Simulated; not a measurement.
# TlBi3: one candidate structure, part 3 of 3

Aim: relax TlBi3 from this start, Ni3Sn (D0_19) type (P6_3/mmc, No. 194), and see where it ends.

DFT PBE, scalar-relativistic, plane waves, PAW. The steps go on from the part before.

## Step 4: Changed: occupations.method fermi_dirac, occupations.width 0.15, dr2_threshold 1.0e-05, scf.algorithm direct_min

Input file input.yaml:

```yaml
crystal:
  lattice:
    - [7.1221997374, 0.0, 0.0]
    - [-3.5610998687, 6.1680059034, 0.0]
    - [0.0, 0.0, 5.9031771795]
  atoms:
    - { symbol: Tl, position: [0.3333333333, 0.6666666667, 0.25] }
    - { symbol: Tl, position: [0.6666666667, 0.3333333333, 0.75] }
    - { symbol: Bi, position: [0.8436421672, 0.6872843344, 0.25] }
    - { symbol: Bi, position: [0.1563578328, 0.8436421672, 0.75] }
    - { symbol: Bi, position: [0.3127156656, 0.1563578328, 0.25] }
    - { symbol: Bi, position: [0.1563578328, 0.3127156656, 0.75] }
    - { symbol: Bi, position: [0.8436421672, 0.1563578328, 0.25] }
    - { symbol: Bi, position: [0.6872843344, 0.8436421672, 0.75] }
basis:
  ecutwfc: 420
kpoints:
  mp_grid: { grid: [6, 6, 8] }
hamiltonian:
  xc: pbe
scf:
  occupations: { method: fermi_dirac, width: 0.15 }
  convergence: { dr2_threshold: 1.0e-05 }
  algorithm: direct_min
output:
  forces: true
  eigenvalues: true
  stress: true
```

Launch:

```
$ dft run input.yaml --threads 1 --pin off --max-ram 2560MiB --backend cpu --events-out ev --progress --plain --runs-dir out
```

The log of the run, shortened:

```text
Warning: scf.convergence.dr2_threshold = 1e-5 eV is looser than this run's default, which is 1e-7 eV or tighter. The error in the forces grows as the threshold's square root, so leave the key out unless less accurate forces are enough
Warning: output.stress: scf.convergence.dr2_threshold = 1e-5 eV is looser than the 8e-10 eV advised for a printed stress (1e-10 eV for each atom of the cell: 8). What an SCF threshold leaves in a stress goes as its square root, and in the free energy as the threshold itself, and one [...]
Warning: RAYON_NUM_THREADS=1 ignored (pool sized by the plan → 1); use --threads N
band count auto-derived: 72 (N_el = 116.0; filled up to band 58; 70 by the electrons, moments and atoms)
[...]
Fermi energy:    10.600053 eV
[...]
--- Forces (eV/Å), atoms counted from 1 ---
  atom   1  Tl    -0.00000000    -0.00000000     0.00000000
  atom   2  Tl     0.00000000     0.00000000     0.00000000
  atom   3  Bi     0.00000000     0.00038745     0.00000000
  atom   4  Bi    -0.00033555     0.00019373     0.00000000
  atom   5  Bi    -0.00033555    -0.00019373     0.00000000
  atom   6  Bi     0.00000000    -0.00038745     0.00000000
  atom   7  Bi     0.00033555    -0.00019373     0.00000000
  atom   8  Bi     0.00033555     0.00019373     0.00000000
[...]
--- Stress (GPa, compression-positive) ---
        0.250405       0.000000       0.000000
        0.000000       0.250405       0.000000
        0.000000       0.000000      -0.074897
  P = ⅓ Tr σ = 0.1420 GPa (1.420 kbar)
--- Band table (eV; the first three rows and the last of 35) ---
[...]
```

It took 2.7 min on 1 thread of Arm Neoverse V2, shared host; peak memory 1.6 GiB.

```csv
run,ending,energy change,pressure (GPa),gap (eV),force (eV/Å),cycles,time
step 3,converged,0,0.0,0.00,0.00,-,6.1 min
variant,converged,0.0 meV/atom (σ→0),0.1,0.00,0.00,5,2.7 min
```

Changing the smearing, convergence setting and solver leaves the energy as it was (0.0 meV/atom).

## Step 5: Results

The summary covers parts 1 to 3. Changes of volume or cell count from the first structure of part 1.

Formation energies count from the elements, computed with the same settings in runs not shown here.

```
                          quantity                                                                       value
                              cell  a = 7.122 Å, b = 7.122 Å, c = 5.903 Å, α = 90.00°, β = 90.00°, γ = 120.00°
                       space group                                                          P6_3/mmc (No. 194)
                            volume                                                               32.42 Å³/atom
                   gap on the mesh                                                                none (metal)
formation energy from the elements                                                              +0.059 eV/atom
```

The space group stayed P6_3/mmc, and from the first guess the volume went from 32.17 to 32.42 Å³/atom. The formation energy of +0.06 eV/atom is positive, so the elements lie lower than this structure; another structure of the compound can lie lower. The runs treat Bi, Tl without spin-orbit coupling.
